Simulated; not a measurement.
# GeSO+ (doublet): inputs that go wrong

3 inputs are run for GeSO+ (doublet) as typed; the log has to tell whether the result can be used and what must change.

Computed with an electronic-structure code, Gaussian basis. Level: the settings change from run to run.

20 further runs of the same task are left out: 4 for a known fault of the program, 6 that didn't finish, 10 set aside as unsound or not needed.

## (1) The system

The geometry is a PBE0/def2-TZVP stationary point (not a proven minimum) of the parent state, kept for this charge and spin. No spin-orbit coupling is included. 

3 atoms, charge 1, spin multiplicity 2.

Atoms are counted from 1 here; the program's logs count them from 0.

Bond lengths: Ge1–S2 2.170 Å, Ge1–O3 1.808 Å, S2–O3 1.768 Å. Angles: S2–Ge1–O3 51.8°, Ge1–S2–O3 53.5°, Ge1–O3–S2 74.7°.

## (2) Try 1

Contents of in.yaml:

```yaml
crystal:
  periodic: [false, false, false]
  atoms:
    - {symbol: Ge, position_ang: [0.000000, 0.114171, 0.740003]}
    - {symbol: S, position_ang: [0.000000, 0.333240, -1.419196]}
    - {symbol: O, position_ang: [0.000000, -1.186217, -0.515475]}
basis:
  gaussian: {orbitals: cc-pVDZ}
total_charge: 1
magnetization: {spin_polarized: false, initial_magnetization: 1}
correlation: {method: sc_nevpt2, electrons: outside_noble_gas, active_space: {window: {electrons: 3, orbitals: 3}, states: [{multiplicity: 2, weights: [1, 1]}], root: 5}}
accuracy: high
```

On the command line:

```
$ dft run in.yaml --threads 1 --pin off --events-out ev --progress --plain --max-ram 2393MiB
```

Output:

```text
Error: the active space averages no state 5, counted from zero
```

Wall time 0.03 s (1 thread of Intel Xeon 6975P-C, shared host).

What is wrong: The run was refused. The root asked for lies beyond the states averaged. Cure: average more states or name a lower root.

## (3) Try 2

Contents of in.yaml:

```yaml
crystal:
  periodic: [false, false, false]
  atoms:
    - {symbol: Ge, position_ang: [0.000000, 0.114171, 0.740003]}
    - {symbol: S, position_ang: [0.000000, 0.333240, -1.419196]}
    - {symbol: O, position_ang: [0.000000, -1.186217, -0.515475]}
basis:
  gaussian: {orbitals: cc-pVDZ}
total_charge: 1
correlation: {method: sc_nevpt2, electrons: valence, active_space: {window: {electrons: 3, orbitals: 3}}}
scf: {lower_state_search: off}
magnetization: {spin_polarized: true, initial_magnetization: 1}
```

The command is unchanged.

Output:

```text
Error: invalid value for `correlation.active_space`: it starts from restricted Hartree–Fock orbitals; set hamiltonian.xc: hf without magnetization.spin_polarized
```

Run time: 0.03 s. Hardware: 1 thread of Intel Xeon 6975P-C, shared host.

Diagnosis: The run was refused. An active space is asked on unrestricted orbitals. To mend it, drop spin_polarized: true.

## (4) Try 3

Contents of in.yaml:

```yaml
crystal:
  periodic: [false, false, false]
  atoms:
    - {symbol: Ge, position_ang: [0.000000, 0.114171, 0.740003]}
    - {symbol: S, position_ang: [0.000000, 0.333240, -1.419196]}
    - {symbol: O, position_ang: [0.000000, -1.186217, -0.515475]}
basis:
  gaussian: {orbitals: 6-31G}
total_charge: 1
magnetization: {spin_polarized: false, initial_magnetization: 1}
hamiltonian: {xc: r2scan}
correlation: {method: sc_nevpt2, electrons: all, active_space: {window: {electrons: 3, orbitals: 3}}}
```

Same command.

Output:

```text
Error: invalid value for `correlation.active_space`: it starts from restricted Hartree–Fock orbitals; set hamiltonian.xc: hf without magnetization.spin_polarized
```

Wall time 0.03 s (1 thread of Intel Xeon 6975P-C, shared host).

Diagnosis: The run was refused. An active space is asked on a functional's orbitals. To mend it, start from Hartree-Fock.

## (5) How the runs ended

```csv
try,level,ended,cause,time
1,"NEVPT2(3,3)/cc-pVDZ",refused,the root asked for lies beyond the states averaged,0.03 s
2,"NEVPT2(3,3)/cc-pVDZ",refused,an active space is asked on unrestricted orbitals,0.03 s
3,"NEVPT2(3,3)/6-31G",refused,an active space is asked on a functional's orbitals,0.03 s
```

3 refused.
